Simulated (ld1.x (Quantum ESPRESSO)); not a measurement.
**V: generating and testing a TM potential**

Task: generate the file, and judge it by its errors in other configurations, its logarithmic derivatives, its ghosts and its cutoff.

The numbers are computed with ld1.x (Quantum ESPRESSO) 7.5 (PBEsol, scalar-relativistic, spin-unpolarised reference atom).

## (1) Settings

The settings as typed:

* element: vanadium (V, Z = 23)
* type: norm-conserving Troullier–Martins (Kleinman–Bylander form)
* frozen core: [Ne]
* valence charge: 13
* reference configuration: 3s2 3p6 3d3 4s2 4p0
* partial waves: 3s (bound): rc 1.35 bohr; 3p (bound): rc 1.70 bohr; 3d (bound): rc 2.30 bohr
* occupied shells without a wave: 4s
* local potential: all-electron potential smoothed inside 1.10 bohr (lloc = -1)
* core correction: not asked for

The outer shells as boxes (Hund's rule for the drawing; the calculation is spin-unpolarised):

```
[Ne] core
3s [↑↓]
3p [↑↓][↑↓][↑↓]
3d [↑ ][↑ ][↑ ][  ][  ]
4s [↑↓]
4p [  ][  ][  ]
```

An earlier all-electron run gives the scale for the radii.

All-electron outer shells of the reference configuration (PBEsol, scalar-relativistic, ld1.x):

```json
{"shell": "2s", "level (eV)": "-601.89", "outermost node (bohr)": "0.09", "outermost maximum (bohr)": "0.26"}
{"shell": "2p", "level (eV)": "-502.79", "outermost node (bohr)": "–", "outermost maximum (bohr)": "0.21"}
{"shell": "3s", "level (eV)": "-70.03", "outermost node (bohr)": "0.38", "outermost maximum (bohr)": "0.82"}
{"shell": "3p", "level (eV)": "-43.95", "outermost node (bohr)": "0.35", "outermost maximum (bohr)": "0.84"}
{"shell": "3d", "level (eV)": "-5.18", "outermost node (bohr)": "–", "outermost maximum (bohr)": "0.90"}
{"shell": "4s", "level (eV)": "-4.72", "outermost node (bohr)": "1.17", "outermost maximum (bohr)": "2.76"}
{"shell": "4p", "level (eV)": "-1.43", "outermost node (bohr)": "1.30", "outermost maximum (bohr)": "3.63"}
```

## (2) Generation

The input, V.in:

```
 &input
   title='V', zed=23., rel=1, dft='PBESOL', iswitch=3,
   config='[Ar] 3d3 4s2 4p0',
   nld=3, rlderiv=2.50, eminld=-7.0, emaxld=5.0, deld=0.02
 /
 &inputp
   pseudotype=2, tm=.true., lloc=-1, rcloc=1.10,
   nlcc=.false.,
   file_pseudopw='V.UPF', file_wfcaegen='ae.wfc', file_wfcncgen='nc.wfc', file_beta='beta', file_chi='chi'
 /
3
3S  1  0   2.00   0.00  1.35  1.35  0.0
3P  2  1   6.00   0.00  1.70  1.70  0.0
3D  3  2   3.00   0.00  2.30  2.30  0.0
 &test
   configts(1)='3s2 3p6 3d3 4s2 4p0'
 /
```

Started as:

```bash
$ ld1.x < V.in > V.out
```

The output, V.out (without the banner and most projector matrices):

```text
     Program LD1 v.7.5
     --------------------------- All-electron run ----------------------------

     V
     scalar relativistic calculation

     atomic number is 23.00
     dft =PBESOL   lsd =0 sic =0 latt =0  beta=0.20 tr2=1.0E-14
     Exchange-correlation= PBESOL
                           (   1   4  10   8   0   0   0)
     mesh =1181 r(mesh) = 100.93793 a.u. xmin = -7.00 dx = 0.01250
     1 Ry =  13.60569312 eV, c = 137.03599908

     n l     nl                  e(Ry)          e(Ha)          e(eV)
     1 0     1S 1( 2.00)      -393.8337      -196.9169     -5358.3810
     2 0     2S 1( 2.00)       -44.2380       -22.1190      -601.8891
     2 1     2P 1( 6.00)       -36.9544       -18.4772      -502.7899
     3 0     3S 1( 2.00)        -5.1474        -2.5737       -70.0346
     3 1     3P 1( 6.00)        -3.2300        -1.6150       -43.9468
     3 2     3D 1( 3.00)        -0.3810        -0.1905        -5.1837
     4 0     4S 1( 2.00)        -0.3466        -0.1733        -4.7157
     4 1     4P 1( 0.00)        -0.1048        -0.0524        -1.4254

     final scf error:  4.9E-15 reached in  28 iterations

     Etot =   -1895.971570 Ry,    -947.985785 Ha,  -25796.007356 eV

     Ekin =    1913.287696 Ry,     956.643848 Ha,   26031.605244 eV
     Encl =   -4514.877961 Ry,   -2257.438980 Ha,  -61428.044020 eV
     Eh   =     793.754128 Ry,     396.877064 Ha,   10799.575083 eV
     Exc  =     -88.135434 Ry,     -44.067717 Ha,   -1199.143662 eV

     normalization and overlap integrals

     s(1S/1S) =  1.000000  <r> =   0.0665  <r2> =    0.0059  r(max) =   0.0435
     s(2S/2S) =  1.000000  <r> =   0.3085  <r2> =    0.1125  r(max) =   0.2565
     s(2P/2P) =  1.000000  <r> =   0.2743  <r2> =    0.0927  r(max) =   0.2074
     s(3S/3S) =  1.000000  <r> =   0.9493  <r2> =    1.0402  r(max) =   0.8204
     s(3P/3P) =  1.000000  <r> =   1.0173  <r2> =    1.2210  r(max) =   0.8411
     s(3D/3D) =  1.000000  <r> =   1.4493  <r2> =    2.8542  r(max) =   0.8954
     s(4S/4S) =  1.000000  <r> =   3.3373  <r2> =   12.8724  r(max) =   2.7580
     s(4P/4P) =  1.000000  <r> =   4.6680  <r2> =   25.8837  r(max) =   3.6310

     ------------------------ End of All-electron run ------------------------

     --------------------- Generating NC pseudopotential ---------------------

      Generating local potential from pseudized AE potential:
      Matching radius rcloc =   1.1000

      Local pseudo, rcloc= 1.094 Estimated cut-off energy=    20.55 Ry

      Wfc   3S  rcut= 1.336  Using Troullier-Martins method

      Wfc   3P  rcut= 1.715  Using Troullier-Martins method

      Wfc   3D  rcut= 2.315  Using Troullier-Martins method

     ------------------- End of pseudopotential generation -------------------

     [... the all-electron block is printed once more ...]


     Computing logarithmic derivative in   2.51124
     Computing logarithmic derivative in   2.51124
     Computing the partial wave expansion
     R is outside the sphere for l=    0 j= 0.00
     R is outside the sphere for l=    1 j= 0.00
     R is outside the sphere for l=    2 j= 0.00

     ---------------------- Testing the pseudopotential ----------------------

     V
     scalar relativistic calculation

     atomic number is 23.00   valence charge is 13.00
     dft =PBESOL   lsd =0 sic =0 latt =0  beta=0.20 tr2=1.0E-14
     mesh =1181 r(mesh) = 100.93793 xmin = -7.00 dx = 0.01250

     n l     nl             e AE (Ry)        e PS (Ry)    De AE-PS (Ry)
     1 0     3S   1( 2.00)       -5.14744       -5.14745        0.00001
     2 1     3P   1( 6.00)       -3.23003       -3.23003        0.00000
     3 2     3D   1( 3.00)       -0.38100       -0.38100        0.00000
     2 0     4S   1( 2.00)       -0.34660       -0.36134        0.01474  !
     3 1     4P   1( 0.00)       -0.10476       -0.10510        0.00034

     eps = 7.9E-15  iter = 29

     Etot =   -1895.971570 Ry,    -947.985785 Ha,  -25796.007356 eV
     Etotps =  -140.971413 Ry,     -70.485706 Ha,   -1918.013782 eV

     Ekin =      57.207407 Ry,      28.603703 Ha,     778.346419 eV
     Encl =    -307.991158 Ry,    -153.995579 Ha,   -4190.433176 eV
     Ehrt =     114.367783 Ry,      57.183892 Ha,    1556.052963 eV
     Ecxc =     -16.058987 Ry,      -8.029493 Ha,    -218.493642 eV
     Epseu=      11.503541 Ry,       5.751771 Ha,     156.513654 eV

     ---------------------- End of pseudopotential test ----------------------
```

Run time: 1.4 s. Hardware: 1 thread of Neoverse-V2, shared host. (Generation and the later configuration tests together.)

All-electron and pseudo partial waves u(r) = r·R(r), from the program's wave files:

| r (bohr) | 3d AE | 3d PS |
| --- | --- | --- |
| 0.115 | 0.0547 | 0.0054 |
| 0.230 | 0.2232 | 0.0408 |
| 0.345 | 0.4176 | 0.1260 |
| 0.460 | 0.5817 | 0.2632 |
| 0.575 | 0.6996 | 0.4360 |
| 0.690 | 0.7721 | 0.6148 |
| 0.805 | 0.8064 | 0.7675 |
| 0.920 | 0.8125 | 0.8708 |
| 1.035 | 0.7991 | 0.9159 |
| 1.150 | 0.7731 | 0.9089 |
| 1.265 | 0.7394 | 0.8645 |
| 1.380 | 0.7015 | 0.7998 |
| 1.495 | 0.6618 | 0.7293 |
| 1.610 | 0.6219 | 0.6622 |
| 1.725 | 0.5827 | 0.6034 |
| 1.840 | 0.5451 | 0.5536 |
| 1.955 | 0.5093 | 0.5119 |
| 2.070 | 0.4755 | 0.4760 |
| 2.185 | 0.4439 | 0.4439 |
| 2.300 | 0.4142 | 0.4142 |
| 2.415 | 0.3866 | 0.3866 |
| 2.530 | 0.3607 | 0.3607 |
| 2.645 | 0.3366 | 0.3366 |
| 2.760 | 0.3141 | 0.3141 |
| 2.875 | 0.2930 | 0.2930 |
| 2.990 | 0.2734 | 0.2734 |

## (3) Configuration tests

The input, V.test.in:

```
 &input
   title='V', zed=23., rel=1, dft='PBESOL', iswitch=2,
   config='[Ar] 3d3 4s2 4p0'
 /
 &test
   file_pseudo='V.UPF', nconf=8,
   configts(1)='3s2 3p6 3d3 4s2 4p0',
   configts(2)='3s2 3p6 3d3 4s1 4p0',
   configts(3)='3s2 3p6 3d3 4s0 4p0',
   configts(4)='3s2 3p6 3d2 4s0 4p0',
   configts(5)='3s2 3p6 3d4 4s1 4p0',
   configts(6)='3s2 3p6 3d1 4s0 4p0',
   configts(7)='3s2 3p5 3d3 4s2 4p0',
   configts(8)='3s2 3p6 3d3 4s1.5 4p0'
 /
```

Started as:

```bash
$ ld1.x < V.test.in > V.test.out
```

V.test.out, the pseudopotential blocks, each with the warnings that came before it:

```text
     ---------------------- Testing the pseudopotential ----------------------

     V
     scalar relativistic calculation

     atomic number is 23.00   valence charge is 13.00
     dft =PBESOL   lsd =0 sic =0 latt =0  beta=0.20 tr2=1.0E-14
     mesh =1181 r(mesh) = 100.93793 xmin = -7.00 dx = 0.01250

     n l     nl             e AE (Ry)        e PS (Ry)    De AE-PS (Ry)
     1 0     3S   1( 2.00)       -5.14744       -5.14745        0.00001
     2 1     3P   1( 6.00)       -3.23003       -3.23003        0.00000
     3 2     3D   1( 3.00)       -0.38100       -0.38100        0.00000
     2 0     4S   1( 2.00)       -0.34660       -0.36134        0.01474  !
     3 1     4P   1( 0.00)       -0.10476       -0.10510        0.00034

     eps = 6.9E-15  iter = 25

     Etot =   -1895.971570 Ry,    -947.985785 Ha,  -25796.007356 eV
     Etotps =  -140.971413 Ry,     -70.485706 Ha,   -1918.013780 eV

     Ekin =      57.207407 Ry,      28.603703 Ha,     778.346421 eV
     Encl =    -307.991158 Ry,    -153.995579 Ha,   -4190.433177 eV
     Ehrt =     114.367783 Ry,      57.183892 Ha,    1556.052962 eV
     Ecxc =     -16.058987 Ry,      -8.029493 Ha,    -218.493642 eV
     Epseu=      11.503541 Ry,       5.751771 Ha,     156.513655 eV

     ---------------------- End of pseudopotential test ----------------------

     ---------------------- Testing the pseudopotential ----------------------

     V
     [...]
     n l     nl             e AE (Ry)        e PS (Ry)    De AE-PS (Ry)
     1 0     3S   1( 2.00)       -5.70658       -5.72275        0.01618  !
     2 1     3P   1( 6.00)       -3.78986       -3.80506        0.01520  !
     3 2     3D   1( 3.00)       -0.93007       -0.94317        0.01310  !
     2 0     4S   1( 1.00)       -0.80127       -0.82616        0.02489  !
     3 1     4P   1( 0.00)       -0.50029       -0.50467        0.00438

     eps = 7.9E-15  iter = 24

     Etot =   -1895.401986 Ry,    -947.700993 Ha,  -25788.257764 eV
     Etotps =  -140.382206 Ry,     -70.191103 Ha,   -1909.997220 eV
     dEtot_ae =       0.569584 Ry
     dEtot_ps =       0.589206 Ry,   Delta E=      -0.019622 Ry

     [...]
     ---------------------- End of pseudopotential test ----------------------

     ---------------------- Testing the pseudopotential ----------------------

     V
     [...]
     n l     nl             e AE (Ry)        e PS (Ry)    De AE-PS (Ry)
     1 0     3S   1( 2.00)       -6.35983       -6.40128        0.04145  !
     2 1     3P   1( 6.00)       -4.44263       -4.48152        0.03890  !
     3 2     3D   1( 3.00)       -1.56314       -1.59584        0.03271  !
     2 0     4S   1( 0.00)       -1.29150       -1.33214        0.04064  !
     3 1     4P   1( 0.00)       -0.93631       -0.94849        0.01218  !

     eps = 7.1E-15  iter = 33

     Etot =   -1894.358087 Ry,    -947.179044 Ha,  -25774.054802 eV
     Etotps =  -139.306171 Ry,     -69.653085 Ha,   -1895.357006 eV
     dEtot_ae =       1.613483 Ry
     dEtot_ps =       1.665242 Ry,   Delta E=      -0.051759 Ry

     [...]
     ---------------------- End of pseudopotential test ----------------------

     ---------------------- Testing the pseudopotential ----------------------

     V
     [...]
     n l     nl             e AE (Ry)        e PS (Ry)    De AE-PS (Ry)
     1 0     3S   1( 2.00)       -7.61131       -7.63943        0.02812  !
     2 1     3P   1( 6.00)       -5.67140       -5.69948        0.02808  !
     3 2     3D   1( 2.00)       -2.71285       -2.71884        0.00599  !
     2 0     4S   1( 0.00)       -2.01921       -2.08612        0.06691  !
     3 1     4P   1( 0.00)       -1.58483       -1.60402        0.01919  !

     eps = 8.8E-15  iter = 98

     Etot =   -1892.237664 Ry,    -946.118832 Ha,  -25745.204971 eV
     Etotps =  -137.162158 Ry,     -68.581079 Ha,   -1866.186236 eV
     dEtot_ae =       3.733906 Ry
     dEtot_ps =       3.809254 Ry,   Delta E=      -0.075348 Ry

     [...]
     ---------------------- End of pseudopotential test ----------------------

     ---------------------- Testing the pseudopotential ----------------------

     V
     [...]
     n l     nl             e AE (Ry)        e PS (Ry)    De AE-PS (Ry)
     1 0     3S   1( 2.00)       -4.87826       -4.88706        0.00880  !
     2 1     3P   1( 6.00)       -2.97185       -2.97850        0.00665  !
     3 2     3D   1( 4.00)       -0.17940       -0.18721        0.00781  !
     2 0     4S   1( 1.00)       -0.28537       -0.29689        0.01152  !
     3 1     4P   1( 0.00)       -0.07520       -0.07617        0.00097

     eps = 8.1E-15  iter = 23

     Etot =   -1895.928879 Ry,    -947.964439 Ha,  -25795.426508 eV
     Etotps =  -140.921081 Ry,     -70.460541 Ha,   -1917.328986 eV
     dEtot_ae =       0.042692 Ry
     dEtot_ps =       0.050331 Ry,   Delta E=      -0.007640 Ry

     [...]
     ---------------------- End of pseudopotential test ----------------------

     Warning: n=3, l=2 expected 0 nodes, found 1
     ---------------------- Testing the pseudopotential ----------------------

     V
     [...]
     n l     nl             e AE (Ry)        e PS (Ry)    De AE-PS (Ry)
     1 0     3S   1( 2.00)       -9.04279       -9.01389       -0.02890  !
     2 1     3P   1( 6.00)       -7.07582       -7.05043       -0.02539  !
     3 2     3D   1( 1.00)       -4.05300       -3.97285       -0.08016  !
     2 0     4S   1( 0.00)       -2.84595       -2.94126        0.09531  !
     3 1     4P   1( 0.00)       -2.33985       -2.35990        0.02004  !

     eps = 5.3E-15  iter = 46

     Etot =   -1888.869164 Ry,    -944.434582 Ha,  -25699.374191 eV
     Etotps =  -133.825154 Ry,     -66.912577 Ha,   -1820.783972 eV
     dEtot_ae =       7.102407 Ry
     dEtot_ps =       7.146259 Ry,   Delta E=      -0.043852 Ry

     [...]
     ---------------------- End of pseudopotential test ----------------------

     ---------------------- Testing the pseudopotential ----------------------

     V
     [...]
     n l     nl             e AE (Ry)        e PS (Ry)    De AE-PS (Ry)
     1 0     3S   1( 2.00)       -6.22617       -6.25403        0.02786  !
     2 1     3P   1( 5.00)       -4.28842       -4.30788        0.01946  !
     3 2     3D   1( 3.00)       -1.34928       -1.33188       -0.01740  !
     2 0     4S   1( 2.00)       -0.93279       -0.96369        0.03091  !
     3 1     4P   1( 0.00)       -0.59097       -0.59097        0.00000

     eps = 3.7E-15  iter = 27

     Etot =   -1892.233853 Ry,    -946.116926 Ha,  -25745.153119 eV
     Etotps =  -137.222228 Ry,     -68.611114 Ha,   -1867.003518 eV
     dEtot_ae =       3.737717 Ry
     dEtot_ps =       3.749185 Ry,   Delta E=      -0.011468 Ry

     [...]
     ---------------------- End of pseudopotential test ----------------------

     ---------------------- Testing the pseudopotential ----------------------

     V
     [...]
     n l     nl             e AE (Ry)        e PS (Ry)    De AE-PS (Ry)
     1 0     3S   1( 2.00)       -5.41387       -5.42113        0.00725  !
     2 1     3P   1( 6.00)       -3.49689       -3.50373        0.00684  !
     3 2     3D   1( 3.00)       -0.64351       -0.64952        0.00602  !
     2 0     4S   1( 1.50)       -0.56748       -0.58694        0.01946  !
     3 1     4P   1( 0.00)       -0.29455       -0.29670        0.00215

     eps = 8.9E-15  iter = 52

     Etot =   -1895.743726 Ry,    -947.871863 Ha,  -25792.907379 eV
     Etotps =  -140.735017 Ry,     -70.367509 Ha,   -1914.797456 eV
     dEtot_ae =       0.227844 Ry
     dEtot_ps =       0.236395 Ry,   Delta E=      -0.008551 Ry

     [...]
     ---------------------- End of pseudopotential test ----------------------
```

The tests as a table, with energies relative to 3s2 3p6 3d3 4s2 4p0. A star marks tests that logged a warning.

```tsv
valence configuration	charge	ΔE all-electron (eV)	error AE − PS (meV)
3s2 3p6 3d3 4s1 4p0	+1	7.750	-267
3s2 3p6 3d3 4s0 4p0	+2	21.953	-704
3s2 3p6 3d2 4s0 4p0	+3	50.802	-1025
3s2 3p6 3d4 4s1 4p0	0	0.581	-104
3s2 3p6 3d1 4s0 4p0 *	+4	96.633	-597
3s2 3p5 3d3 4s2 4p0	+1	50.854	-156
3s2 3p6 3d3 4s1.5 4p0	+0.5	3.100	-116
```

## (4) Scattering by logarithmic derivatives

Taken from the files of the generation run. The phase is arctan(r·u′/u) with u = r·R, unwrapped, with energies in Ry. A pole is an energy at which the radial function vanishes at the test radius. The pseudo phase is shifted by a multiple of π to meet the all-electron one at the reference energy. Levels narrower than the energy grid can be missing from the poles. The last column is the largest difference on the grid between −1 and +1 Ry.

| channel | radius (bohr) | reference (Ry) | poles AE | poles PS | window around the reference with phases within 0.05 rad (Ry) | largest difference near zero (rad) |
| --- | --- | --- | --- | --- | --- | --- |
| s | 2.51 | -5.15 | -5.12, 2.52 | -5.12, 2.17 | below -0.6 | 0.138 |
| p | 2.51 | -3.23 | -3.17, 3.49 | -3.17, 3.46 | the whole range | 0.012 |
| d | 2.51 | -0.38 | -0.11, 4.97 | -0.11 | below 1.1 | 0.024 |

Phases (rad) along the scan:

```
E (Ry)    s AE    s PS    p AE    p PS
 -7.00   1.405   1.405   1.412   1.412
 -6.48   1.396   1.396   1.404   1.404
 -5.96   1.383   1.383   1.396   1.396
 -5.44   1.351   1.351   1.385   1.385
 -4.92  -1.732  -1.732   1.372   1.372
 -4.40  -1.771  -1.771   1.354   1.354
 -3.88  -1.793  -1.793   1.321   1.321
 -3.36  -1.817  -1.817   1.045   1.044
 -2.84  -1.848  -1.848  -1.759  -1.759
 -2.32  -1.890  -1.892  -1.817  -1.817
 -1.80  -1.956  -1.959  -1.863  -1.863
 -1.28  -2.069  -2.078  -1.923  -1.923
 -0.76  -2.314  -2.345  -2.017  -2.018
 -0.24  -2.987  -3.107  -2.197  -2.199
  0.28  -3.965  -4.067  -2.640  -2.646
  0.80  -4.378  -4.432  -3.598  -3.610
  1.32  -4.547  -4.585  -4.224  -4.231
  1.84  -4.638  -4.671  -4.465  -4.468
  2.36  -4.697  -4.733  -4.582  -4.585
  2.88  -4.744  -4.785  -4.653  -4.656
  3.40  -4.785  -4.840  -4.705  -4.707
  3.92  -4.826  -4.910  -4.746  -4.750
  4.44  -4.873  -5.026  -4.785  -4.789
  4.96  -4.935  -5.309  -4.825  -4.831
```

## (5) Plane-wave convergence, by spherical Bessel functions

A separate test, outside the generator: the pseudo-atom's Hamiltonian at the reference potential is diagonalised in spherical Bessel functions j_l(qr) that vanish at 20 bohr, with q² up to the cutoff.

All-electron valence levels (Ry): 3s -5.1474, 4s -0.3466, 3p -3.2300, 4p -0.1048, 3d -0.3810. The lowest levels of each channel (Ry) by cutoff; the last column sums, over occupied levels, occupation times the distance from the level at 400 Ry. A positive value at high cutoff is not a bound level.

```
cutoff (Ry)     s #1     s #2     p #1     p #2     d #1    f #1  Σ f·Δε (mRy)
          8  -4.9219  -0.3236  -1.6880  -0.0385   0.0447  0.1074       11056.1
         12  -5.0447  -0.3525  -2.3172  -0.0629   0.0395  0.1074        6962.0
         18  -5.0522  -0.3588  -2.8681  -0.0860  -0.0169  0.1074        3459.4
         25  -5.0765  -0.3589  -3.1308  -0.0989  -0.1859  0.1074        1327.6
         35  -5.1240  -0.3596  -3.2193  -0.1042  -0.3522  0.1074         201.2
         50  -5.1432  -0.3598  -3.2296  -0.1051  -0.3805  0.1074          15.5
         60  -5.1434  -0.3601  -3.2297  -0.1051  -0.3808  0.1074          13.4
         80  -5.1454  -0.3609  -3.2299  -0.1051  -0.3809  0.1074           6.0
        100  -5.1471  -0.3613  -3.2300  -0.1051  -0.3810  0.1074           0.8
        120  -5.1473  -0.3613  -3.2300  -0.1051  -0.3810  0.1074           0.3
        400  -5.1475  -0.3613  -3.2300  -0.1051  -0.3810  0.1074           0.0
```

The sum stays within 10 mRy from 80 Ry and within 1 mRy from 100 Ry. The sum leaves out empty levels, which can need more. Ghost test: no level below the all-electron spectrum of its channel (s, p, d, f tested).

## (6) Summary of results

| quantity | value |
| --- | --- |
| cutoffs for 10 and 1 mRy, occupied levels | 80 Ry and 100 Ry |
| bound ghosts | none found |
| largest miss of a reference level | 201 meV (4s) |
| largest test error (AE − PS) | -1025 meV, for 3s2 3p6 3d2 4s0 4p0 |
| largest phase difference near zero energy, channels read | 0.138 rad |

In words: Already in the reference configuration the 4s level is off by 201 meV; it has no partial wave or projector of its own. By total energies transferability is poor: the largest error is 1025 meV on 50.8 eV, for 3s2 3p6 3d2 4s0 4p0. That test lies far up in energy; among those under 40 eV, nearer to bonding, the largest error is 704 meV. It counts as hard, with 80 Ry needed at the looser tolerance. The slowest occupied level is 3s: taken alone it needs 90 Ry to come within 1 mRy, against 70 Ry for 4s. It is free of bound ghosts as far as tested. Near zero energy the largest phase difference among the channels read is 0.14 rad, in the s channel. These are tests on the free atom; a crystal test is still owed.
